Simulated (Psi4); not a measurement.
# InClF2 (SMILES [F][In]([F])[Cl]): B2PLYP/def2-SVP (core potential, density fitting for correlation)

Aim: the vertical singlet–triplet gap of InClF2 at B2PLYP/def2-SVP (core potential, density fitting for correlation), from 2 runs. 

The calculation is run with Psi4 1.11.

1 further run of the same task is left out (it didn't finish).

## Step 1: Starting point

InClF2 has 4 atoms, charge 0, and is taken as a singlet. SMILES: `[F][In]([F])[Cl]`. The coordinates come from a PBE0-D4/def2-TZVP relaxation.

Bond lengths: F1–In2 1.923 Å, In2–F3 1.923 Å, In2–Cl4 2.277 Å. Angles: F1–In2–F3 114.8°, F1–In2–Cl4 122.6°, F3–In2–Cl4 122.6°.

## Step 2: The energy at B2PLYP/def2-SVP (core potential, density fitting for correlation)

File clf2in.py:

```python
import psi4

psi4.set_memory('1600 MB')
psi4.set_num_threads(1)
psi4.set_output_file('psi4.out', False)

mol = psi4.geometry("""
0 1
F
In 1 1.922571
F 2 1.922559 1 114.79989
Cl 2 2.276895 3 122.60217 1 179.99569
symmetry c1
""")

psi4.set_options({
    'basis': 'def2-SVP',
    'reference': 'rks',
    'puream': True,
    'e_convergence': 1e-09,
    'd_convergence': 1e-08,
    'scf_type': 'pk',
    'dft_radial_points': 99,
    'dft_spherical_points': 590,
    'num_frozen_docc': 11,
})

e_tot, wfn = psi4.energy('b2plyp', return_wfn=True)
print(f'total energy {e_tot:.8f} hartree = {e_tot * 27.211386:.5f} eV')
```

Started as:

```bash
$ python clf2in.py
```

psi4.out:

```text
[...]
    !!!  WARNING: ECP capability is in beta. Please check occupations closely.  !!!
[...]
  Running in c1 symmetry.
[...]
  Nuclear repulsion =  244.159016576278987
[...]
  Multiplicity = 1
[...]
  Nalpha       = 28
  Nbeta        = 28
[...]
    Number of basis functions: 72
[...]
   @RKS iter   1:  -848.88259260724396   -1.45339e+00   9.04192e-03 ADIIS/DIIS
[...]
   @RKS iter  11:  -849.04509956157688   -1.98952e-11   8.44037e-09 DIIS
[...]
    Orbital Energies [Eh]
    ---------------------
    Doubly Occupied:
       1A   -102.902016     2A    -25.317609     3A    -25.317568
       4A     -9.934685     5A     -7.579878     6A     -7.574818
       7A     -7.574411     8A     -5.043485     9A     -3.393106
      10A     -3.384927    11A     -3.382741    12A     -1.269722
      13A     -1.267814    14A     -0.987375    15A     -0.954038
      16A     -0.952124    17A     -0.947985    18A     -0.940969
      19A     -0.907134    20A     -0.550448    21A     -0.491678
      22A     -0.489470    23A     -0.484487    24A     -0.470874
      25A     -0.465238    26A     -0.442276    27A     -0.408997
      28A     -0.404379
[...]
  @RKS Final Energy:  -849.04509956157688
   => Energetics <=
    Nuclear Repulsion Energy =            244.1590165762789866
    One-Electron Energy =               -1736.2040753920946372
    Two-Electron Energy =                 674.6105052742078669
    DFT Exchange-Correlation Energy =     -31.6105460199691990
    Empirical Dispersion Energy =           0.0000000000000000
    VV10 Nonlocal Energy =                  0.0000000000000000
    Total Energy =                       -849.0450995615768761
[...]
 Multipole Moments:
 ------------------------------------------------------------------------------------
     Multipole            Electronic (a.u.)      Nuclear  (a.u.)        Total (a.u.)
 ------------------------------------------------------------------------------------
 L = 1.  Multiply by 2.5417464519 to convert [e a0] to [Debye]
 Dipole X            :          0.0018877           -0.0017932            0.0000945
 Dipole Y            :        -12.3982223           12.8337402            0.4355179
 Dipole Z            :         -7.9276029            8.2062210            0.2786181
 Magnitude           :                                                    0.5170144
[...]
```

Standard output:

```text
total energy -849.23985191 hartree = -23108.99342 eV
```

Wall time 12 s (1 thread of Intel Xeon Platinum 8175M at 2.50GHz (Skylake/Cascade Lake), shared host); peak memory 0.6 GiB.

## Step 3: The triplet at the same level

File calc.inp:

```
memory 1600 mb

molecule {
  0 3
  F      0.588200     0.614600     1.749600
  In     0.046700    -0.040500     0.025100
  F      0.831500    -1.720700    -0.482100
  Cl    -1.410900     1.086300    -1.312800
  symmetry c1
  no_reorient
  no_com
}

set reference uks
set puream true
set e_convergence 1e-09
set d_convergence 1e-08
set scf_type pk
set dft_radial_points 99
set dft_spherical_points 590
set num_frozen_docc 11
set maxiter 100

energy_value = energy('b2plyp/def2-SVP')
print_variables()
```

Started as:

```bash
$ psi4 calc.inp calc.out -n 1
```

calc.out:

```text
[...]
    !!!  WARNING: ECP capability is in beta. Please check occupations closely.  !!!
[...]
  Running in c1 symmetry.
[...]
  Nuclear repulsion =  244.158990462678702
[...]
  Multiplicity = 3
[...]
  Nalpha       = 29
  Nbeta        = 27
[...]
    Number of basis functions: 72
[...]
   @UKS iter   1:  -848.62749283120479   -1.21975e+00   1.00468e-02 ADIIS/DIIS
[...]
   @UKS iter  26:  -848.84752165399004   -2.72848e-12   7.16458e-09 DIIS
[...]
   @S^2 Observed:                2.009337639E+00
[...]
    Orbital Energies [Eh]
    ---------------------
    Alpha Occupied:
       1A   -103.032653     2A    -25.267671     3A    -25.267632
       4A    -10.067298     5A     -7.724793     6A     -7.706104
       7A     -7.701652     8A     -4.983585     9A     -3.327812
      10A     -3.327417    11A     -3.320309    12A     -1.229264
      13A     -1.227365    14A     -1.093940    15A     -0.895380
      16A     -0.894744    17A     -0.887869    18A     -0.887766
      19A     -0.885467    20A     -0.583375    21A     -0.577178
      22A     -0.518867    23A     -0.497165    24A     -0.463545
      25A     -0.436546    26A     -0.431427    27A     -0.423295
      28A     -0.422833    29A     -0.204060
    Alpha Virtual:
[...]
  @UKS Final Energy:  -848.84752165399004
   => Energetics <=
    Nuclear Repulsion Energy =            244.1589904626787018
    One-Electron Energy =               -1736.1393802922593750
    Two-Electron Energy =                 674.7372781479515425
    DFT Exchange-Correlation Energy =     -31.6044099723609371
    Empirical Dispersion Energy =           0.0000000000000000
    VV10 Nonlocal Energy =                  0.0000000000000000
    Total Energy =                       -848.8475216539900430
[...]
 Multipole Moments:
 ------------------------------------------------------------------------------------
     Multipole            Electronic (a.u.)      Nuclear  (a.u.)        Total (a.u.)
 ------------------------------------------------------------------------------------
 L = 1.  Multiply by 2.5417464519 to convert [e a0] to [Debye]
 Dipole X            :         17.7353872          -19.3267960           -1.5914088
 Dipole Y            :        -13.2482710           14.4785147            1.2302436
 Dipole Z            :         18.1602364          -19.6210264           -1.4607900
 Magnitude           :                                                    2.4859583
[...]
```

It took 36 s on 1 thread of Intel Xeon Platinum 8175M at 2.50GHz (Skylake/Cascade Lake), shared host; peak memory 0.59 GiB.

## Step 4: Outcome

At B2PLYP/def2-SVP (core potential, density fitting for correlation), 11 core orbitals frozen:

| quantity | value |
| --- | --- |
| singlet: total energy | -849.23985 Eh |
| singlet: HOMO energy (SCF part's orbitals) | -11.00 eV |
| singlet: LUMO energy (SCF part's orbitals) | -1.79 eV |
| singlet: HOMO–LUMO gap (SCF part's orbitals) | 9.22 eV |
| triplet: total energy | -849.03786 Eh |
| triplet: HOMO energy (SCF part's orbitals) (highest over α and β) | -5.55 eV |
| triplet: ⟨S²⟩ | 2.009 |
| vertical energy of the triplet above the singlet | 5.496 eV |

**Reading.** At this shape the triplet lies 5.50 eV (530 kJ/mol) above the singlet.
